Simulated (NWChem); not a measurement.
**Correlation energy of imidazole (C$_{3}$H$_{4}$N$_{2}$)**

SMILES: c1ncc[nH]1
```xyz
9

C      0.8914     0.7617     0.0000
C      0.9839    -0.6129     0.0000
N     -0.3200    -1.0584     0.0000
C     -1.1249     0.0466     0.0000
N     -0.4237     1.1565     0.0000
H      1.7070     1.4842     0.0000
H      1.8322    -1.2927     0.0000
H     -0.6227    -2.0250     0.0000
H     -2.2130    -0.0265     0.0000
```
Charge 0, spin multiplicity 1.

Everything below was run with NWChem. All single points use one geometry, from B3LYP/def2-SVP, a minimum by its harmonic frequencies.

Basis set: STO-3G. Each correlation energy counts from its own Hartree-Fock reference.

The correlated methods keep 5 core orbitals frozen. No row is a measurement; the coupled-cluster row has its own basis-set and correlation limits.

**Question.** Order these methods by the correlation energy they give, lowest first: SCS-MP2, CR-CCSD[T], MP2, CCSD, CCSD(T), CCSDT.

**Answer.** CCSDT (-346.4 mHa), CCSD(T) (-345.5 mHa), CR-CCSD[T] (-343.8 mHa), CCSD (-337.4 mHa), SCS-MP2 (-294.0 mHa), MP2 (-288.3 mHa)
